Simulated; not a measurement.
# Al5Ni2Pt3: one candidate of a structure search, part 3 of 4

The task: take a trial cell of Al5Ni2Pt3 to zero force and stress.

DFT PBE, scalar-relativistic, plane waves, PAW. The steps go on from the part before.

**4. Final relaxation**

The end of the coarse run is made exact in the group found at a tolerance of 0.06 Å and reduced to its primitive cell. The moments had died out, so spin is switched off.

input.yaml

```yaml
crystal:
  lattice:
    - [2.9471223964, 0.0, 0.0]
    - [0.0, 2.9471223964, 0.0]
    - [0.0, 0.0, 15.8053754886]
  atoms:
    - { symbol: Al, position: [0.0, 0.0, 0.6796150603] }
    - { symbol: Al, position: [0.0, 0.0, 0.8924225523] }
    - { symbol: Al, position: [0.0, 0.0, 0.1075774477] }
    - { symbol: Al, position: [0.0, 0.0, 0.3203849397] }
    - { symbol: Al, position: [0.0, 0.0, 0.5] }
    - { symbol: Ni, position: [0.5, 0.5, 0.4094998454] }
    - { symbol: Ni, position: [0.5, 0.5, 0.5905001546] }
    - { symbol: Pt, position: [0.5, 0.5, 0.7859363663] }
    - { symbol: Pt, position: [0.5, 0.5, 0.0] }
    - { symbol: Pt, position: [0.5, 0.5, 0.2140636337] }
basis:
  ecutwfc: 420
kpoints:
  mp_grid: { grid: [12, 12, 4] }
hamiltonian:
  xc: pbe
scf:
  occupations: { method: gaussian, width: 0.1 }
output:
  forces: true
  stress: true
  eigenvalues: true
relax:
  adjacent_minimum: "off"
  f_tol: 0.01
  max_steps: 80
  cell: { stress_tol: 0.05 }
```

The run is started by

```console
$ dft run input.yaml --threads 4 --pin off --max-ram 8192MiB --backend cpu --events-out ev --progress --plain --runs-dir out
```

What it wrote:

```text
Warning: RAYON_NUM_THREADS=4 ignored (pool sized by the plan → 4); use --threads N
[... 10 set-up lines as earlier in the session ...]
Crystal: 10 atoms, lattice volume = 137.278 Å³
Basis set: ecut = 420 eV, 2625 PW (Γ), exchange–correlation on 40×40×216 points (8 copies of the dense FFT grid, shifted against one another)
Bands: 63, of which v1, the nominal top of the filled ones, is band 53 counted from 1 (52 counted from 0)
[... 1 set-up line as earlier in the session ...]
Space group: P4/mmm (ITA 123), of the structure as read, at distance tolerance 5.2e-5 Å
k-points: 84 of 576
[... 7 set-up lines as earlier in the session ...]
Initial density: superposition of atomic densities (neutral atoms: chi_scale 0, normalization atom), corrected by the library's trained network
[... 2 set-up lines as earlier in the session ...]
SCF iter   1: F=—  HF=-51944.096367 eV  |F-HF|=—  |Δ(HF+E_count)|=         —  Δρ=1.11e-2  dr2=1.57e0  ethr=1.77e-3  ⟨swp⟩=9.1  Hψ=23038  notcnv=0  defer=33
preconditioner: auto → Kerker (q_TF=auto, 2.609 Å⁻¹)  [metal: Δε(μ)=0.018 eV  Ē_g=7.147 eV  σ=0.100 eV  W_gap=0.10  n_scr=40 (ndim 8)  ℏωp=25.6 eV  f_vac=0.000  D(μ)=4.81/eV (n_scr^D=40)]
SCF iter   2: F=—  HF=-51944.078255 eV  |F-HF|=—  |Δ(HF+E_count)|=   1.81e-2  Δρ=3.92e-3  dr2=6.52e-1  ethr=1.50e-3  ⟨swp⟩=1.0  Hψ=6133  notcnv=0  defer=37
SCF iter   3: F=—  HF=-51944.063093 eV  |F-HF|=—  |Δ(HF+E_count)|=   1.52e-2  Δρ=3.68e-3  dr2=1.22e-1  ethr=6.21e-4  ⟨swp⟩=1.8  Hψ=5102  notcnv=0  defer=49
SCF iter   4: F=—  HF=-51944.059280 eV  |F-HF|=—  |Δ(HF+E_count)|=   3.81e-3  Δρ=9.34e-4  dr2=2.20e-3  ethr=1.17e-4  ⟨swp⟩=1.1  Hψ=4980  notcnv=0  defer=49
SCF iter   5: F=—  HF=-51944.059013 eV  |F-HF|=—  |Δ(HF+E_count)|=   2.67e-4  Δρ=1.63e-4  dr2=1.40e-4  ethr=2.10e-6  ⟨swp⟩=2.1  Hψ=7291  notcnv=0  defer=49
SCF iter   6: F=—  HF=-51944.058998 eV  |F-HF|=—  |Δ(HF+E_count)|=   1.52e-5  Δρ=5.79e-5  dr2=1.51e-5  ethr=1.33e-7  ⟨swp⟩=2.0  Hψ=7637  notcnv=0  defer=49
SCF iter   7: F=—  HF=-51944.058945 eV  |F-HF|=—  |Δ(HF+E_count)|=   5.28e-5  Δρ=1.64e-5  dr2=1.89e-6  ethr=1.43e-8  ⟨swp⟩=1.9  Hψ=6889  notcnv=0  defer=218
SCF iter   8: F=—  HF=-51944.058945 eV  |F-HF|=—  |Δ(HF+E_count)|=   2.02e-7  Δρ=6.72e-6  dr2=2.97e-7  ethr=1.80e-9  ⟨swp⟩=1.9  Hψ=6042  notcnv=0  defer=220
SCF iter   9: F=-51944.058945 eV  HF=-51944.058945 eV  |F-HF|=1.64e-8  |Δ(HF+E_count)|=   3.66e-8  Δρ=2.03e-6  dr2=1.86e-8  ethr=9.52e-11  ⟨swp⟩=9.9  Hψ=21943  notcnv=0
SCF 1 converged in 9 iterations: F = -51944.058945 eV  dr2 = 1.86e-8
relax step   1: F+E_penalty+E_count = -51944.05894497 eV  Δ(F+E_penalty+E_count) = +0.000e0 eV  max|allowed force component| = 2.760e-2 eV/Å  Δτ_max = 0.0000 Å  P = -0.252 GPa  Ω = 137.278 Å³  (9 SCF iters, dr2 threshold 1.00e-7 eV, accepted)
Crystal: 10 atoms, lattice volume = 136.960 Å³
Basis set: ecut = 420 eV, 2617 PW (Γ), exchange–correlation on 40×40×216 points (8 copies of the dense FFT grid, shifted against one another)
Initial density: handed on by an earlier stage of this run
Initial wavefunctions: those handed on with the density
iter 1 solved again at ethr=5.63e-5 eV; its pass at ethr=3.10e-3 eV (dr2=5.91e-2 eV) is discarded
SCF iter   1: F=—  HF=-51944.066232 eV  |F-HF|=—  |Δ(HF+E_count)|=         —  Δρ=2.68e-3  dr2=5.80e-2  ethr=5.63e-5  ⟨swp⟩=1.5  Hψ=24116  notcnv=0
preconditioner: auto → Kerker (q_TF=auto, 2.610 Å⁻¹)  [metal: Δε(μ)=0.018 eV  Ē_g=7.161 eV  σ=0.100 eV  W_gap=0.10  n_scr=40 (ndim 8)  ℏωp=25.6 eV  f_vac=0.000  D(μ)=4.44/eV (n_scr^D=32)]
SCF iter   2: F=—  HF=-51944.065152 eV  |F-HF|=—  |Δ(HF+E_count)|=   1.08e-3  Δρ=1.14e-3  dr2=2.22e-2  ethr=5.52e-5  ⟨swp⟩=1.0  Hψ=5292  notcnv=0
SCF iter   3: F=—  HF=-51944.064520 eV  |F-HF|=—  |Δ(HF+E_count)|=   6.32e-4  Δρ=6.71e-4  dr2=3.45e-3  ethr=2.11e-5  ⟨swp⟩=1.0  Hψ=5292  notcnv=0
SCF iter   4: F=—  HF=-51944.064425 eV  |F-HF|=—  |Δ(HF+E_count)|=   9.50e-5  Δρ=2.11e-4  dr2=2.03e-4  ethr=3.28e-6  ⟨swp⟩=1.0  Hψ=5292  notcnv=0
SCF iter   5: F=—  HF=-51944.064324 eV  |F-HF|=—  |Δ(HF+E_count)|=   1.00e-4  Δρ=9.72e-5  dr2=2.35e-5  ethr=1.94e-7  ⟨swp⟩=2.0  Hψ=8183  notcnv=0
SCF iter   6: F=-51944.064322 eV  HF=-51944.064323 eV  |F-HF|=9.13e-7  |Δ(HF+E_count)|=   1.35e-6  Δρ=1.04e-5  dr2=9.72e-7  ethr=9.52e-10  ⟨swp⟩=5.8  Hψ=25383  notcnv=0
SCF 2 converged in 6 iterations: F = -51944.064322 eV  dr2 = 9.72e-7
relax step   2: F+E_penalty+E_count = -51944.06432208 eV  Δ(F+E_penalty+E_count) = -5.377e-3 eV  max|allowed force component| = 2.140e-2 eV/Å  Δτ_max = 0.0077 Å  P = +0.200 GPa  Ω = 136.960 Å³  energy of the carried Pulay correction = +1.355e-4 eV  (6 SCF iters, dr2 threshold 1.00e-6 eV, accepted)
Crystal: 10 atoms, lattice volume = 137.027 Å³
Basis set: ecut = 420 eV, 2603 PW (Γ), exchange–correlation on 40×40×216 points (8 copies of the dense FFT grid, shifted against one another)
iter 1 solved again at ethr=5.98e-5 eV; its pass at ethr=3.10e-3 eV (dr2=6.28e-2 eV) is discarded
SCF iter   1: F=—  HF=-51944.069516 eV  |F-HF|=—  |Δ(HF+E_count)|=         —  Δρ=5.46e-3  dr2=6.05e-2  ethr=5.98e-5  ⟨swp⟩=2.2  Hψ=30133  notcnv=0
preconditioner: auto → Kerker (q_TF=auto, 2.610 Å⁻¹)  [metal: Δε(μ)=0.003 eV  Ē_g=7.160 eV  σ=0.100 eV  W_gap=0.01  n_scr=40 (ndim 8)  ℏωp=25.6 eV  f_vac=0.000  D(μ)=3.91/eV (n_scr^D=30)]
SCF iter   2: F=—  HF=-51944.066511 eV  |F-HF|=—  |Δ(HF+E_count)|=   3.01e-3  Δρ=2.82e-3  dr2=2.43e-2  ethr=5.76e-5  ⟨swp⟩=1.0  Hψ=5292  notcnv=0
SCF iter   3: F=—  HF=-51944.065046 eV  |F-HF|=—  |Δ(HF+E_count)|=   1.46e-3  Δρ=7.43e-4  dr2=4.24e-3  ethr=2.31e-5  ⟨swp⟩=1.0  Hψ=5295  notcnv=0
SCF iter   4: F=—  HF=-51944.065001 eV  |F-HF|=—  |Δ(HF+E_count)|=   4.56e-5  Δρ=3.12e-4  dr2=6.07e-4  ethr=4.04e-6  ⟨swp⟩=1.0  Hψ=5305  notcnv=0
SCF iter   5: F=—  HF=-51944.064960 eV  |F-HF|=—  |Δ(HF+E_count)|=   4.03e-5  Δρ=1.35e-4  dr2=8.70e-5  ethr=5.78e-7  ⟨swp⟩=1.4  Hψ=5931  notcnv=0
SCF iter   6: F=—  HF=-51944.064745 eV  |F-HF|=—  |Δ(HF+E_count)|=   2.16e-4  Δρ=2.22e-5  dr2=2.04e-6  ethr=8.29e-8  ⟨swp⟩=1.7  Hψ=6516  notcnv=0
SCF iter   7: F=-51944.064744 eV  HF=-51944.064744 eV  |F-HF|=1.13e-7  |Δ(HF+E_count)|=   7.70e-8  Δρ=8.24e-6  dr2=1.25e-7  ethr=5.48e-10  ⟨swp⟩=8.1  Hψ=27070  notcnv=0
SCF 3 converged in 7 iterations: F = -51944.064744 eV  dr2 = 1.25e-7
relax step   3: F+E_penalty+E_count = -51944.06474436 eV  Δ(F+E_penalty+E_count) = -4.223e-4 eV  max|allowed force component| = 8.383e-2 eV/Å  Δτ_max = 0.0102 Å  P = +0.220 GPa  Ω = 137.027 Å³  energy of the carried Pulay correction = +1.070e-4 eV  (7 SCF iters, dr2 threshold 5.76e-7 eV, accepted)
Crystal: 10 atoms, lattice volume = 137.238 Å³
Basis set: ecut = 420 eV, 2591 PW (Γ), exchange–correlation on 40×40×216 points (8 copies of the dense FFT grid, shifted against one another)
iter 1 solved again at ethr=1.10e-4 eV; its pass at ethr=3.10e-3 eV (dr2=1.15e-1 eV) is discarded
SCF iter   1: F=—  HF=-51944.074893 eV  |F-HF|=—  |Δ(HF+E_count)|=         —  Δρ=3.91e-3  dr2=1.16e-1  ethr=1.10e-4  ⟨swp⟩=1.6  Hψ=26746  notcnv=0
preconditioner: auto → Kerker (q_TF=auto, 2.609 Å⁻¹)  [metal: Δε(μ)=0.006 eV  Ē_g=7.147 eV  σ=0.100 eV  W_gap=0.03  n_scr=40 (ndim 8)  ℏωp=25.6 eV  f_vac=0.000  D(μ)=3.64/eV (n_scr^D=22)]
SCF iter   2: F=—  HF=-51944.072728 eV  |F-HF|=—  |Δ(HF+E_count)|=   2.17e-3  Δρ=1.83e-3  dr2=5.03e-2  ethr=1.10e-4  ⟨swp⟩=1.0  Hψ=5292  notcnv=0
SCF iter   3: F=—  HF=-51944.071110 eV  |F-HF|=—  |Δ(HF+E_count)|=   1.62e-3  Δρ=1.01e-3  dr2=7.64e-3  ethr=4.79e-5  ⟨swp⟩=1.0  Hψ=5296  notcnv=0
SCF iter   4: F=—  HF=-51944.070855 eV  |F-HF|=—  |Δ(HF+E_count)|=   2.54e-4  Δρ=3.51e-4  dr2=4.73e-4  ethr=7.27e-6  ⟨swp⟩=1.4  Hψ=5352  notcnv=0
SCF iter   5: F=—  HF=-51944.070654 eV  |F-HF|=—  |Δ(HF+E_count)|=   2.02e-4  Δρ=1.19e-4  dr2=4.07e-5  ethr=4.50e-7  ⟨swp⟩=2.0  Hψ=8273  notcnv=0
SCF iter   6: F=-51944.070650 eV  HF=-51944.070651 eV  |F-HF|=9.07e-7  |Δ(HF+E_count)|=   2.97e-6  Δρ=1.98e-5  dr2=9.40e-7  ethr=9.52e-10  ⟨swp⟩=7.1  Hψ=30659  notcnv=0
SCF 4 converged in 6 iterations: F = -51944.070650 eV  dr2 = 9.40e-7
relax step   4: F+E_penalty+E_count = -51944.07064975 eV  Δ(F+E_penalty+E_count) = -5.905e-3 eV  max|allowed force component| = 1.768e-2 eV/Å  Δτ_max = 0.0057 Å  P = -0.061 GPa  Ω = 137.238 Å³  energy of the carried Pulay correction = +1.696e-5 eV  (6 SCF iters, dr2 threshold 1.00e-6 eV, accepted)
Crystal: 10 atoms, lattice volume = 137.174 Å³
iter 1 solved again at ethr=1.76e-6 eV; its pass at ethr=3.10e-3 eV (dr2=1.85e-3 eV) is discarded
SCF iter   1: F=—  HF=-51944.071261 eV  |F-HF|=—  |Δ(HF+E_count)|=         —  Δρ=7.31e-4  dr2=1.78e-3  ethr=1.76e-6  ⟨swp⟩=2.0  Hψ=24071  notcnv=0
preconditioner: auto → Kerker (q_TF=auto, 2.609 Å⁻¹)  [metal: Δε(μ)=0.005 eV  Ē_g=7.150 eV  σ=0.100 eV  W_gap=0.03  n_scr=40 (ndim 8)  ℏωp=25.6 eV  f_vac=0.000  D(μ)=3.64/eV (n_scr^D=22)]
SCF iter   2: F=—  HF=-51944.071107 eV  |F-HF|=—  |Δ(HF+E_count)|=   1.54e-4  Δρ=3.93e-4  dr2=7.50e-4  ethr=1.70e-6  ⟨swp⟩=1.0  Hψ=5292  notcnv=0
SCF iter   3: F=—  HF=-51944.071015 eV  |F-HF|=—  |Δ(HF+E_count)|=   9.18e-5  Δρ=6.32e-5  dr2=5.61e-5  ethr=7.14e-7  ⟨swp⟩=2.0  Hψ=6431  notcnv=0
SCF iter   4: F=—  HF=-51944.070844 eV  |F-HF|=—  |Δ(HF+E_count)|=   1.71e-4  Δρ=2.49e-5  dr2=2.56e-6  ethr=5.34e-8  ⟨swp⟩=1.3  Hψ=5419  notcnv=0
SCF iter   5: F=—  HF=-51944.070848 eV  |F-HF|=—  |Δ(HF+E_count)|=   3.61e-6  Δρ=1.39e-5  dr2=2.18e-7  ethr=2.44e-9  ⟨swp⟩=2.2  Hψ=9039  notcnv=0
SCF iter   6: F=—  HF=-51944.070848 eV  |F-HF|=—  |Δ(HF+E_count)|=   3.75e-8  Δρ=8.66e-6  dr2=1.44e-7  ethr=2.07e-10  ⟨swp⟩=2.0  Hψ=9314  notcnv=0
SCF iter   7: F=-51944.070848 eV  HF=-51944.070848 eV  |F-HF|=1.31e-9  |Δ(HF+E_count)|=   8.88e-9  Δρ=1.12e-6  dr2=2.10e-9  ethr=1.86e-11  ⟨swp⟩=3.8  Hψ=20708  notcnv=0
SCF 5 converged in 7 iterations: F = -51944.070848 eV  dr2 = 2.10e-9
relax step   5: F+E_penalty+E_count = -51944.07084777 eV  Δ(F+E_penalty+E_count) = -1.980e-4 eV  max|allowed force component| = 5.098e-3 eV/Å  Δτ_max = 0.0062 Å  P = -0.009 GPa  Ω = 137.174 Å³  energy of the carried Pulay correction = +4.444e-5 eV  (7 SCF iters, dr2 threshold 1.95e-8 eV, accepted)
Initial wavefunctions: pseudopotential atomic-orbital guess (no wavefunctions were taken with the density)
iter 1 solved again at ethr=8.46e-7 eV; its pass at ethr=3.10e-3 eV (dr2=8.89e-4 eV) is discarded
SCF iter   1: F=—  HF=-51944.070931 eV  |F-HF|=—  |Δ(HF+E_count)|=         —  Δρ=2.04e-4  dr2=1.52e-6  ethr=8.46e-7  ⟨swp⟩=3.0  Hψ=34324  notcnv=0
eigensolver tolerance schedule: the retry pair's looser diagonalisation over-reported the residual by 584.69 of it (diagonalisation noise at 0.19 of the residual, at the tolerance the schedule requests for it); recorded, not acted on — ethr = c·dr2/N_el stays at c = 1.0e-1
preconditioner: auto → Kerker (q_TF=auto, 2.609 Å⁻¹)  [metal: Δε(μ)=0.008 eV  Ē_g=7.148 eV  σ=0.100 eV  W_gap=0.04  n_scr=40 (ndim 8)  ℏωp=25.6 eV  f_vac=0.000  D(μ)=3.64/eV (n_scr^D=22)]
SCF iter   2: F=—  HF=-51944.070869 eV  |F-HF|=—  |Δ(HF+E_count)|=   6.23e-5  Δρ=1.03e-4  dr2=3.68e-7  ethr=1.45e-9  ⟨swp⟩=2.1  Hψ=9719  notcnv=0
SCF iter   3: F=—  HF=-51944.070898 eV  |F-HF|=—  |Δ(HF+E_count)|=   2.91e-5  Δρ=5.49e-6  dr2=7.40e-9  ethr=3.51e-10  ⟨swp⟩=2.1  Hψ=9339  notcnv=0
SCF iter   4: F=—  HF=-51944.070898 eV  |F-HF|=—  |Δ(HF+E_count)|=   5.77e-8  Δρ=1.23e-6  dr2=2.68e-9  ethr=7.05e-12  ⟨swp⟩=2.0  Hψ=8257  notcnv=0
SCF iter   5: F=—  HF=-51944.070898 eV  |F-HF|=—  |Δ(HF+E_count)|=  5.97e-10  Δρ=3.90e-7  dr2=4.03e-10  ethr=2.55e-12  ⟨swp⟩=1.0  Hψ=5292  notcnv=0
SCF iter   6: F=—  HF=-51944.070898 eV  |F-HF|=—  |Δ(HF+E_count)|=  7.28e-12  Δρ=1.96e-7  dr2=1.11e-10  ethr=1.00e-12  ⟨swp⟩=4.8  Hψ=17529  notcnv=0
SCF iter   7: F=-51944.070898 eV  HF=-51944.070898 eV  |F-HF|=0.00e0  |Δ(HF+E_count)|=  7.28e-12  Δρ=3.17e-8  dr2=5.94e-12  ethr=1.00e-12  ⟨swp⟩=3.0  Hψ=14446  notcnv=0
SCF 6 converged in 7 iterations: F = -51944.070898 eV  dr2 = 5.94e-12
relax step   6: F+E_penalty+E_count = -51944.07089819 eV  Δ(F+E_penalty+E_count) = -5.042e-5 eV  max|allowed force component| = 5.162e-3 eV/Å  Δτ_max = 0.0000 Å  P = -0.010 GPa  Ω = 137.174 Å³  stress off target by 4.17e-2 GPa  SCF on the basis re-selected at this cell (its energy is not comparable with the rows above)  (7 SCF iters)
basis re-selected at this cell: Δ(F+E_penalty+E_count) = -5.042e-5 eV, ΔP = -0.001 GPa vs the last step (what re-selecting the basis moved, of the pressure what is left beyond the Pulay correction that the steps carried, after the strain that the cell walked since its last selection, with what the two solves' SCF thresholds leave and, on support functions, any second-order correction that the steps lacked; it is no measure of the basis error at this ecutwfc). This SCF's stress stands 4.17e-2 GPa from its target on what of the cell is left free (relax.cell.stress_tol is 5.00e-2 GPa) and its largest allowed force component is 5.16e-3 eV/Å (relax.f_tol is 1.00e-2 eV/Å): within both
SCF converged after 7 iterations
Free energy (F): -51944.070898 eV
Harris-Foulkes:  -51944.070898 eV  (|F-HF|=0.00e0)
Internal energy: -51944.052717 eV  (E = F + TS)
E sigma→0 (E₀):  -51944.061808 eV
Entropy (-TS):   -0.018181 eV (-1.818 meV/atom)
Fermi energy:    15.810577 eV
--- Per-component energies (eV) ---
  E_band       = -1324.213563
  E_kinetic    = 2614.391626
  E_local      = -15865.111539  (includes V_loc(G=0)·N_el)
  E_nonlocal   = 1921.969375
  E_hartree    = 6619.046978
  E_xc         = -1162.285712
  E_vxc        = -1283.687112  (∫ρ·V_xc dr)
  E_paw        = -33966.026009  (= ΣΔE_a)
  E_vpaw       = -1949.871360  (= ΣTr[D̂ρ^β])
  E_aug_tail   = 0.001649  (compensation charges beyond the density's cutoff)
  E_ewald      = -12106.039086
  E_smearing   = -0.018181  (= −TS)
  E_closure    = -0.000000  (closes the sum)
  Σ components = -51944.070898   (vs F -51944.070898, Δ=0.00e0)
--- Forces (eV/Å), atoms counted from 1 ---
  atom   1  Al     0.00000000     0.00000000     0.00516220
  atom   2  Al     0.00000000     0.00000000     0.00034931
  atom   3  Al     0.00000000     0.00000000    -0.00034931
  atom   4  Al     0.00000000     0.00000000    -0.00516220
  atom   5  Al    -0.00000000    -0.00000000     0.00000000
  atom   6  Ni     0.00000000     0.00000000     0.00095435
  atom   7  Ni     0.00000000     0.00000000    -0.00095435
  atom   8  Pt     0.00000000     0.00000000    -0.00154344
  atom   9  Pt     0.00000000     0.00000000     0.00000000
  atom  10  Pt     0.00000000     0.00000000     0.00154344
  max |Σ_I F_I| component: 1.08e-19 eV/Å
--- Stress (GPa, compression-positive) ---
        0.005851       0.000000       0.000000
        0.000000       0.005851       0.000000
        0.000000       0.000000      -0.041682
  P = ⅓ Tr σ = -0.0100 GPa (-0.100 kbar)
--- Band table (eV; the first three rows and the last of 84) ---
  k-point 0: bands = ["-87.4204", "-87.4194", "-83.1173", "-83.1172", "-83.1062", "-47.8358", "-47.8358", "-47.8346", "-47.8346", "-47.8215", "-47.8065", "-37.3810", "-37.3762", "-37.3460", "-37.3180", "-37.3180", "-37.3178", "-37.3178", "-37.3153", "-37.3153", "4.3335", "4.9887", "5.2913", "6.8508", "7.2070", "9.4268", "9.4901", "10.1081", "10.1259", "10.2362", "10.3782", "11.2304", "12.2005", "12.2005", "12.4821", "12.4821", "12.5107", "12.8391", "12.8460", "12.8460", "13.1086", "13.5341", "13.5646", "13.6081", "13.7901", "13.7901", "14.2021", "14.2021", "14.2413", "14.2621", "14.3204", "15.1156", "16.4088", "16.7120", "20.0586", "20.5758", "20.5758", "21.6123", "21.6123", "21.6365", "21.6365", "22.2949", "22.9800"]
  k-point 1: bands = ["-87.4204", "-87.4194", "-83.1173", "-83.1172", "-83.1062", "-47.8358", "-47.8358", "-47.8346", "-47.8346", "-47.8215", "-47.8065", "-37.3810", "-37.3762", "-37.3460", "-37.3180", "-37.3180", "-37.3178", "-37.3178", "-37.3153", "-37.3153", "4.3576", "4.8381", "5.5357", "6.4465", "7.6358", "8.9584", "9.8303", "10.1081", "10.1085", "10.2360", "10.3783", "11.2446", "12.1997", "12.1997", "12.4847", "12.4847", "12.5114", "12.8391", "12.8431", "12.8431", "13.1086", "13.5341", "13.5646", "13.6081", "13.7931", "13.7931", "14.2001", "14.2001", "14.2609", "14.2621", "14.3204", "15.1744", "15.9011", "17.2561", "19.8477", "20.6368", "20.6368", "21.2101", "21.2101", "22.1327", "22.1327", "22.2948", "22.9821"]
  k-point 2: bands = ["-87.4204", "-87.4194", "-83.1173", "-83.1172", "-83.1062", "-47.8358", "-47.8358", "-47.8346", "-47.8346", "-47.8215", "-47.8065", "-37.3810", "-37.3762", "-37.3460", "-37.3180", "-37.3180", "-37.3178", "-37.3178", "-37.3153", "-37.3153", "4.3888", "4.7359", "5.9309", "5.9838", "8.0351", "8.5704", "10.0152", "10.0473", "10.1082", "10.2359", "10.3783", "11.2593", "12.1989", "12.1989", "12.4874", "12.4874", "12.5120", "12.8390", "12.8401", "12.8401", "13.1086", "13.5341", "13.5646", "13.6082", "13.7961", "13.7961", "14.1980", "14.1980", "14.2621", "14.2820", "14.3204", "15.3196", "15.5328", "17.6031", "19.6132", "20.7484", "20.7484", "20.9793", "20.9793", "22.2948", "22.6706", "22.6706", "22.7637"]
  k-point 83: bands = ["-87.4188", "-87.4178", "-83.1095", "-83.1095", "-83.0985", "-47.8496", "-47.8496", "-47.8483", "-47.8483", "-47.8189", "-47.8042", "-37.4231", "-37.4231", "-37.4227", "-37.4227", "-37.4200", "-37.4200", "-37.3591", "-37.3548", "-37.3251", "8.4284", "8.6855", "9.0332", "9.5834", "9.5834", "10.0941", "10.0941", "10.7426", "10.8826", "10.8826", "10.9014", "11.4554", "11.6154", "12.1594", "12.1594", "12.6725", "12.6725", "12.9705", "13.3841", "13.5210", "13.5210", "14.1944", "14.1944", "14.7224", "14.7602", "14.7687", "14.7848", "14.7897", "14.8009", "15.9348", "15.9348", "16.0477", "16.0477", "16.8623", "16.9396", "17.4214", "17.6076", "17.6708", "17.7351", "17.7351", "17.7772", "17.8260", "17.8948"]
--- Relaxed structure (5 steps of the walk, 5 accepted, 1 SCFs on fresh bases) ---
  F+E_penalty+E_count = -51944.07089819 eV   max|allowed force component| = 5.162e-3 eV/Å   (the final SCF, on the basis selected at the relaxed cell)
  cell:  # Å, volume = 137.1737 Å³
    - [2.977137399973698, 4.951279592363183e-34, 0.0]
    - [4.951279592363183e-34, 2.977137399973698, 0.0]
    - [0.0, 0.0, 15.476513932664997]
  atoms:
    - { symbol: Al, position: [-3.6605934545795457e-35, 6.17118875623853e-36, 0.6807196507492876] }
    - { symbol: Al, position: [2.619085693443943e-35, 4.4672514264394745e-38, 0.892945332616597] }
    - { symbol: Al, position: [2.5680313914274917e-35, 2.999440243466504e-37, 0.10705466738340277] }
    - { symbol: Al, position: [-3.252159038447937e-35, -5.57130070754523e-36, 0.3192803492507121] }
    - { symbol: Al, position: [-1.8890091746086916e-36, -2.6994962191198537e-36, 0.5] }
    - { symbol: Ni, position: [0.5, 0.5, 0.4091568420184303] }
    - { symbol: Ni, position: [0.5, 0.5, 0.5908431579815697] }
    - { symbol: Pt, position: [0.5, 0.5, 0.7862249643227618] }
    - { symbol: Pt, position: [0.5, 0.5, -5.487764201578182e-21] }
    - { symbol: Pt, position: [0.5, 0.5, 0.21377503567723793] }
```

Wall time 41 s (4 threads of Intel Xeon 6975P-C (Granite Rapids), shared host); peak memory 0.94 GiB.

Relaxation path:

| step | energy from step 1 (eV/cell) | largest force component (eV/Å) | pressure (GPa) | volume (Å³) |
| --- | --- | --- | --- | --- |
| 1 | 0.0000 | 0.0276 | -0.25 | 137.28 |
| 2 | -0.0054 | 0.0214 | 0.20 | 136.96 |
| 3 | -0.0058 | 0.0838 | 0.22 | 137.03 |
| 4 | -0.0117 | 0.0177 | -0.06 | 137.24 |
| 5 | -0.0119 | 0.0051 | -0.01 | 137.17 |
| 6 | -0.0120 | 0.0052 | -0.01 | 137.17 |

Step 1 is the start. Step 6 repeats the geometry before it on a plane-wave basis chosen anew for that cell, so its energy need not be comparable with the rows above.

|  | before | after | change |
| --- | --- | --- | --- |
| a (Å) | 2.947 | 2.977 | +1.0 % |
| b (Å) | 2.947 | 2.977 | +1.0 % |
| c (Å) | 15.805 | 15.477 | -2.1 % |
| volume (Å³/atom) | 13.73 | 13.72 | -0.1 % |
| shortest distance (Å) | 2.515 | 2.523 | +0.3 % |
| space group (0.01 Å) | P4/mmm | P4/mmm | same |

Forces and stress were held to the start's 16 operations: a distortion of lower symmetry was not tested.

(Part 3 of 4 ends here.)
